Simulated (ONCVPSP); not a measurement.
# Zinc: generating and testing an ONCV potential

Aim: build the potential from the settings below, then test how well it stands in for the atom: other configurations, scattering, ghost states and the plane-wave cutoff that it needs.

Program: ONCVPSP 4.0.1.1 (patched build). Reference atom: PBE, scalar-relativistic, spherical and spin-unpolarised. All values are calculated.

### 1 The atom and the settings

The settings as typed:

| Property | Result |
| --- | --- |
| element | zinc (Zn, Z = 30) |
| type | optimised norm-conserving Vanderbilt (ONCV) |
| frozen core | [Ne] |
| valence charge | 20 |
| reference configuration | 3s2 3p6 3d10 4s2 |
| partial waves | 3s+4s: rc 1.35 bohr, ncon 3, nbas 6, qcut 11 1/bohr, 2 projectors; 3p: rc 0.60 bohr, ncon 3, nbas 6, qcut 14.5 1/bohr, 1 projector; 3d: rc 1.45 bohr, ncon 4, nbas 9, qcut 12.1 1/bohr, 2 projectors, debl 3.8 Ha |
| local potential | polynomial inside 0.60 bohr (lpopt 1, dvloc0 1 Ha) |
| core correction | Teter function, fcfact 3, rcfact 1.25 |

An earlier all-electron run gives the scale for the radii.

All-electron outer shells of the reference configuration (PBE, scalar-relativistic, ld1.x):

| shell | level (eV) | outermost node (bohr) | outermost maximum (bohr) |
| --- | --- | --- | --- |
| 2p | -1004.03 | – | 0.15 |
| 3s | -129.23 | 0.28 | 0.59 |
| 3p | -83.40 | 0.25 | 0.59 |
| 3d | -10.14 | – | 0.57 |
| 4s | -5.98 | 0.85 | 2.09 |
| 4p | -1.12 | 0.92 | 3.08 |

### 2 The generation run

Zn.dat reads:

```
# ATOM AND REFERENCE CONFIGURATION
# atsym  z   nc   nv     iexc    psfile
  Zn 30.00    3    4        4      upf
#
#   n    l    f
    1    0    2.00
    2    0    2.00
    2    1    6.00
    3    0    2.00
    3    1    6.00
    3    2   10.00
    4    0    2.00
#
# PSEUDOPOTENTIAL AND OPTIMIZATION
# lmax
    2
#
#   l,   rc,      ep,       ncon, nbas, qcut
    0    1.35    0.00    3    6   11.00
    1    0.60    0.00    3    6   14.50
    2    1.45    0.00    4    9   12.10
#
# LOCAL POTENTIAL
# lloc, lpopt,  rc(5),   dvloc0
    4    1    0.60    1.00
#
# VANDERBILT-KLEINMAN-BYLANDER PROJECTORs
# l, nproj, debl
    0    2    0.60
    1    1    3.90
    2    2    3.80
#
# MODEL CORE CHARGE
# icmod, fcfact, rcfact
    3    3.00    1.25
#
# LOG DERIVATIVE ANALYSIS
# epsh1, epsh2, depsh
   -6.00    5.00    0.04
#
# OUTPUT GRID
# rlmax, drl
    6.00    0.01
#
# TEST CONFIGURATIONS
# ncnf
    4
# nvcnf
#   n    l    f
    4
    3    0    2.00
    3    1    6.00
    3    2   10.00
    4    0    1.00
#
    4
    3    0    2.00
    3    1    6.00
    3    2   10.00
    4    0    0.00
#
    4
    3    0    2.00
    3    1    6.00
    3    2    9.00
    4    0    0.00
#
    5
    3    0    2.00
    3    1    6.00
    3    2   10.00
    4    0    0.00
    4    1    2.00
#
```

Launch:

```bash
$ oncvpsp.x < Zn.dat > Zn.out
```

Output in Zn.out (without the consistency checks and plot data):

```text
ONCVPSP  (Optimized Norm-Conservinng Vanderbilt PSeudopotential)
scalar-relativistic version 4.0.1.1, modified

#   n    l    f        energy (Ha)
    1    0    2.00    -3.5006446E+02
    2    0    2.00    -4.2567923E+01
    2    1    6.00    -3.6897366E+01
    3    0    2.00    -4.7492011E+00
    3    1    6.00    -3.0649849E+00
    3    2   10.00    -3.7265387E-01
    4    0    2.00    -2.1971926E-01

Reference configufation results
  iterations    29
  all-electron total energy (Ha)   -1.79601874D+03

Begin loop to  construct optimized pseudo wave functions
and semi-local pseudopoentials for all angular momenta

Calculating optimized projector #   1

 for l=   0

    Fraction of norm inside rc  0.982938
    Optimizing pswf for qcut=  11.00 a_B^-1,  ecut=  60.53 Ha
    Residual kinetic energy error=  5.14D-08 Ha

    Energy error per electron        Cutoff
         Ha          eV             Ha
         0.01000     0.27211       13.86
         0.00100     0.02721       18.81
         0.00010     0.00272       35.68
         0.00001     0.00027       42.95

Calculating optimized projector #   2

 for l=   0

    Fraction of norm inside rc  0.069621
    Optimizing pswf for qcut=  11.00 a_B^-1,  ecut=  60.53 Ha
    Residual kinetic energy error=  1.16D-08 Ha

    Energy error per electron        Cutoff
         Ha          eV             Ha
         0.01000     0.27211       10.09
         0.00100     0.02721       15.56
         0.00010     0.00272       35.82
         0.00001     0.00027       44.58

Calculating optimized projector #   1

 for l=   1

    Fraction of norm inside rc  0.380343
    Optimizing pswf for qcut=  14.50 a_B^-1,  ecut= 105.16 Ha
    Residual kinetic energy error=  4.30D-04 Ha

    Energy error per electron        Cutoff
         Ha          eV             Ha
         0.01000     0.27211       59.44
         0.00100     0.02721       95.05
         0.00010     0.00272      198.99
         0.00001     0.00027      391.02

   Wellstate for l =  2  n =  5
     eigenvalue =   3.4273
     asymptotic potential =   3.9273
     half-point radius =  2.6677

Calculating optimized projector #   1

 for l=   2

    Fraction of norm inside rc  0.864762
    Optimizing pswf for qcut=  12.11 a_B^-1,  ecut=  73.33 Ha
    Residual kinetic energy error=  6.84D-07 Ha

    Energy error per electron        Cutoff
         Ha          eV             Ha
         0.01000     0.27211       46.23
         0.00100     0.02721       54.32
         0.00010     0.00272       61.08
         0.00001     0.00027       66.19

Calculating optimized projector #   2

 for l=   2

    Fraction of norm inside rc  0.170172
    Optimizing pswf for qcut=  12.11 a_B^-1,  ecut=  73.33 Ha
    Residual kinetic energy error=  3.51D-06 Ha

    Energy error per electron        Cutoff
         Ha          eV             Ha
         0.01000     0.27211       48.61
         0.00100     0.02721       57.78
         0.00010     0.00272       64.90
         0.00001     0.00027       70.45

Construct Vanderbilt / Kleinmman-Bylander projectors

B matrix Hermiticity error, ll=   0
   1   2    5.4961E-04

  Orthonormal projector coefficients  1.8775E+01  2.9121E+00

B matrix Hermiticity error, ll=   2
   1   2   -4.2914E-04

  Orthonormal projector coefficients -5.6253E+00 -4.0810E+00

Model core correction analysis
  based on d2Exc/dn_idn_j

d2excae - all-electron derivatives

   -4.422430D-02   -4.108143D-02   -3.009841D-02   -1.791750D-03
   -4.108160D-02   -3.956075D-02   -2.971718D-02   -2.123797D-03
   -3.009875D-02   -2.971738D-02   -2.747084D-02   -6.134413D-03
   -1.791628D-03   -2.123548D-03   -6.133193D-03   -3.284590D-02

d2excps - pseudofunction derivatives with no core correction

   -6.162028D-02   -4.325979D-02   -2.854557D-02   -3.026829D-03
   -4.326223D-02   -4.144625D-02   -3.085622D-02   -2.312430D-03
   -2.854586D-02   -3.085638D-02   -2.845376D-02   -5.873939D-03
   -3.027765D-03   -2.312197D-03   -5.872717D-03   -3.288762D-02

rms 2nd derivative error    4.523006E-03

rmatch, rhocmatch    0.3486   71.5772

Teter function model core charge with specified parameters

d2excps - pseudofunction derivatives with core correction

   -4.600278D-02   -4.062108D-02   -2.832888D-02   -2.119857D-03
   -4.062116D-02   -4.026992D-02   -3.057812D-02   -2.166998D-03
   -2.832904D-02   -3.057828D-02   -2.835029D-02   -5.864078D-03
   -2.119753D-03   -2.166759D-03   -5.862855D-03   -3.283482D-02

rms 2nd derivative error    9.004873E-04

Pseudoatom total energy -219.591755

Diagnostic tests using Vanderbilt-Kleinman-Bylander pseudopotentials
  1 or more projectors used as specified by nproj input data

   l    rcore       rmatch      e in        delta e   norm test  slope test

   0   1.3552902   1.3964398  -4.7492011   0.0000072   1.0002706   1.0002352
   0   1.3552902   1.3964398  -0.2197193   0.0000042   1.0000335   1.0000198

   1   0.6007682   0.6190088  -3.0649849  -0.0000484   1.0000124   1.0004738

   2   1.4561566   1.5003687  -0.3726539  -0.0000031   1.0001301   1.0001411
   2   1.4561566   1.5003687   3.4273461   0.0000800   1.0001586   1.0001586

 Testing for bound ghosts
   n   l    E NL Schr. Eq   E Basis Diag.   E Cutoff

   1   0       -4.749194       -4.749099     70.39
   2   0       -0.219715       -0.130155     70.39

   2   1       -3.065033       -3.017279    270.15

   3   2       -0.372657       -0.371590    209.27

 Testing for highly-localized positive-energy ghosts
       l    <radius>/rc     E Basis Diag.   E Cutoff

Test configuration 0

   n   l     f        eae           eps        diff
   1   0  2.0000 -350.06445616
   2   0  2.0000  -42.56792348
   2   1  6.0000  -36.89736575
   3   0  2.0000   -4.74920109   -4.74919384    7.24D-06
   3   1  6.0000   -3.06498485   -3.06503321   -4.84D-05
   3   2 10.0000   -0.37265387   -0.37265693   -3.06D-06
   4   0  2.0000   -0.21971926   -0.21971507    4.19D-06

    Total energies and differences
      AE_ref= -1.79601874D+03  AE_tst= -1.79601874D+03  dif=  0.00D+00
      PS_ref= -2.19591755D+02  PS_tst= -2.19591755D+02  dif=  7.19D-12
      PSP excitation error= -7.19D-12

Test configuration 1

   n   l     f        eae           eps        diff
   1   0  2.0000 -350.42135238
   2   0  2.0000  -42.91734076
   2   1  6.0000  -37.24740084
   3   0  2.0000   -5.10449800   -5.10513402   -6.36D-04
   3   1  6.0000   -3.42081080   -3.42096505   -1.54D-04
   3   2 10.0000   -0.72618666   -0.72681171   -6.25D-04
   4   0  1.0000   -0.51441851   -0.51427101    1.48D-04

    Total energies and differences
      AE_ref= -1.79601874D+03  AE_tst= -1.79565534D+03  dif=  3.63D-01
      PS_ref= -2.19591755D+02  PS_tst= -2.19228383D+02  dif=  3.63D-01
      PSP excitation error=  2.90D-05

Test configuration 2

   n   l     f        eae           eps        diff
   1   0  2.0000 -350.83756540
   2   0  2.0000  -43.32207430
   2   1  6.0000  -37.65307431
   3   0  2.0000   -5.51656336   -5.51859625   -2.03D-03
   3   1  6.0000   -3.83325218   -3.83386034   -6.08D-04
   3   2 10.0000   -1.13393886   -1.13560109   -1.66D-03

    Total energies and differences
      AE_ref= -1.79601874D+03  AE_tst= -1.79497759D+03  dif=  1.04D+00
      PS_ref= -2.19591755D+02  PS_tst= -2.18550806D+02  dif=  1.04D+00
      PSP excitation error=  2.05D-04

Test configuration 3

   n   l     f        eae           eps        diff
   1   0  2.0000 -351.62881192
   2   0  2.0000  -44.13272502
   2   1  6.0000  -38.46184034
   3   0  2.0000   -6.28704514   -6.28893393   -1.89D-03
   3   1  6.0000   -4.59603184   -4.59616882   -1.37D-04
   3   2  9.0000   -1.86385530   -1.86000269    3.85D-03

    Total energies and differences
      AE_ref= -1.79601874D+03  AE_tst= -1.79348800D+03  dif=  2.53D+00
      PS_ref= -2.19591755D+02  PS_tst= -2.17061473D+02  dif=  2.53D+00
      PSP excitation error=  4.59D-04

Test configuration 4

   n   l     f        eae           eps        diff
   1   0  2.0000 -350.21604895
   2   0  2.0000  -42.71095893
   2   1  6.0000  -37.04090446
   3   0  2.0000   -4.90057080   -4.90112907   -5.58D-04
   3   1  6.0000   -3.21675514   -3.21630475    4.50D-04
   3   2 10.0000   -0.52061130   -0.52060917    2.13D-06
   4   1  2.0000   -0.10519490   -0.10522732   -3.24D-05

    Total energies and differences
      AE_ref= -1.79601874D+03  AE_tst= -1.79563073D+03  dif=  3.88D-01
      PS_ref= -2.19591755D+02  PS_tst= -2.19204581D+02  dif=  3.87D-01
      PSP excitation error=  8.43D-04
```

It took 4.7 s on 1 thread of Neoverse-N1, shared host.

All-electron and pseudo partial waves u(r) = r·R(r), from the program's wave files:

| r (bohr) | 3p AE | 3p PS |
| --- | --- | --- |
| 0.072 | -0.5269 | 0.0441 |
| 0.145 | -0.6330 | 0.1750 |
| 0.217 | -0.2374 | 0.3750 |
| 0.290 | 0.2947 | 0.6204 |
| 0.362 | 0.7430 | 0.8662 |
| 0.435 | 1.0526 | 1.0789 |
| 0.507 | 1.2190 | 1.2201 |
| 0.580 | 1.2760 | 1.2760 |
| 0.652 | 1.2555 | 1.2555 |
| 0.725 | 1.1863 | 1.1863 |
| 0.798 | 1.0901 | 1.0901 |
| 0.870 | 0.9835 | 0.9835 |
| 0.942 | 0.8748 | 0.8748 |
| 1.015 | 0.7684 | 0.7684 |
| 1.088 | 0.6692 | 0.6692 |
| 1.160 | 0.5802 | 0.5802 |
| 1.232 | 0.5005 | 0.5005 |
| 1.305 | 0.4290 | 0.4290 |
| 1.378 | 0.3665 | 0.3665 |
| 1.450 | 0.3129 | 0.3129 |
| 1.522 | 0.2666 | 0.2666 |
| 1.595 | 0.2261 | 0.2261 |
| 1.668 | 0.1915 | 0.1915 |
| 1.740 | 0.1623 | 0.1623 |
| 1.812 | 0.1375 | 0.1375 |
| 1.885 | 0.1160 | 0.1160 |

Densities times 4π (e/bohr³); a dash where the program caps the true core:

| r (bohr) | pseudo valence | true core | model core |
| --- | --- | --- | --- |
| 0.072 | 27.65 | – | 196.9 |
| 0.217 | 44.79 | – | 96.07 |
| 0.362 | 71.68 | 56.13 | 20.23 |
| 0.507 | 80.06 | 3.736 | 1.21 |
| 0.652 | 60.42 | 0.2348 | 0.0002056 |
| 0.798 | 34.28 | 0.01431 | 0.001451 |
| 0.942 | 16.8 | 0.0009141 | 0.0001987 |
| 1.088 | 7.989 | 5.76e-05 | 2.244e-07 |
| 1.232 | 4.157 | 3.873e-06 | 1.129e-05 |
| 1.378 | 2.374 | 2.112e-07 | 0 |
| 1.522 | 1.479 | 0 | 0 |
| 1.668 | 0.9765 | 0 | 0 |
| 1.812 | 0.6835 | 0 | 0 |

### 3 Transferability, from the output's test configurations

Energies count from the reference configuration 3s2 3p6 3d10 4s2; the error is all-electron less pseudo.

| valence configuration | charge | ΔE all-electron (eV) | error AE − PS (meV) |
| --- | --- | --- | --- |
| 3s2 3p6 3d10 4s1 | +1 | 9.889 | +0.8 |
| 3s2 3p6 3d10 4s0 | +2 | 28.331 | +5.6 |
| 3s2 3p6 3d9 4s0 | +3 | 68.865 | +12 |
| 3s2 3p6 3d10 4s0 4p2 | 0 | 10.558 | +23 |

### 4 Logarithmic derivatives

Taken from the files of the generation run. The phase is arctan(r·R′/R) of the radial function R, unwrapped, with energies in Ha. A pole is an energy at which the radial function vanishes at the test radius. The pseudo phase is shifted by a multiple of π to meet the all-electron one at the reference energy. Levels narrower than the energy grid can be missing from the poles. The last column is the largest difference on the grid between −0.5 and +0.5 Ha.

```tsv
channel	radius (bohr)	reference (Ha)	poles AE	poles PS	window around the reference with phases within 0.05 rad (Ha)	largest difference near zero (rad)
s	1.37	-0.22	-4.51	-4.51	the whole range	0.000
p	0.61	-3.06	none	none	the whole range	0.003
d	1.47	-0.37	0.07	0.07	the whole range	0.000
```

Phases (rad) along the scan:

| E (Ha) | p AE | p PS | d AE | d PS |
| --- | --- | --- | --- | --- |
| -5.96 | -0.327 | -0.334 | 1.332 | 1.331 |
| -5.40 | -0.442 | -0.446 | 1.317 | 1.317 |
| -4.84 | -0.550 | -0.552 | 1.299 | 1.299 |
| -4.28 | -0.649 | -0.650 | 1.277 | 1.277 |
| -3.72 | -0.738 | -0.739 | 1.248 | 1.248 |
| -3.16 | -0.819 | -0.819 | 1.210 | 1.210 |
| -2.60 | -0.891 | -0.891 | 1.155 | 1.155 |
| -2.04 | -0.955 | -0.955 | 1.062 | 1.062 |
| -1.48 | -1.012 | -1.012 | 0.867 | 0.867 |
| -0.92 | -1.062 | -1.063 | 0.183 | 0.183 |
| -0.36 | -1.107 | -1.109 | -1.203 | -1.203 |
| 0.20 | -1.148 | -1.151 | -1.637 | -1.637 |
| 0.76 | -1.184 | -1.188 | -1.846 | -1.846 |
| 1.32 | -1.217 | -1.222 | -2.051 | -2.052 |
| 1.88 | -1.247 | -1.253 | -2.375 | -2.375 |
| 2.44 | -1.274 | -1.281 | -2.991 | -2.991 |
| 3.00 | -1.299 | -1.307 | -3.727 | -3.727 |
| 3.56 | -1.322 | -1.331 | -4.142 | -4.142 |
| 4.12 | -1.343 | -1.353 | -4.348 | -4.348 |
| 4.68 | -1.362 | -1.373 | -4.465 | -4.465 |

### 5 Plane-wave cutoff and ghosts

From the same output: the cutoffs (Ha) at which the residual kinetic energy of the hardest occupied pseudo-wave falls to 1 and 0.1 mHa per electron are 95 Ha and 199 Ha.

The program's own ghost test: no bound ghost flagged; no localised positive-energy state flagged.

Cutoff (Ha) at which the first wave of each channel reaches a given error (Ha per electron):

| error | s | p | d |
| --- | --- | --- | --- |
| 1.0e-02 | 13.9 | 59.4 | 46.2 |
| 3.2e-03 | 16.0 | 81.0 | 50.4 |
| 1.0e-03 | 18.8 | 95.0 | 54.3 |
| 3.2e-04 | 30.4 | 110.3 | 57.7 |
| 1.0e-04 | 35.7 | 199.0 | 61.1 |
| 3.2e-05 | 39.7 | 289.8 | 63.6 |
| 1.0e-05 | 42.9 | 391.0 | 66.2 |

### 6 What came out

| quantity | value |
| --- | --- |
| cutoffs for 1 and 0.1 mHa per electron, occupied waves | 95 Ha and 199 Ha |
| bound ghosts | none found |
| GHOST(+) flags | none at low energy |
| largest test error (AE − PS) | +23 meV, for 3s2 3p6 3d10 4s0 4p2 |
| largest phase difference near zero energy, channels read | 0.003 rad |
| rms error of d²Exc/dn², without and with the model core | 4.52 and 0.90 mHa |

In words: By total energies transferability is good: the largest error is 23 meV on 10.6 eV, for 3s2 3p6 3d10 4s0 4p2. The potential is very hard: the looser tolerance needs 95 Ha. At the looser tolerance the 3p wave is the slowest; 3d needs 54 Ha. It is free of bound ghosts as far as tested. Near zero energy the phases of the channels with partial waves agree within 0.003 rad. These are tests on the free atom; a crystal test is still owed.
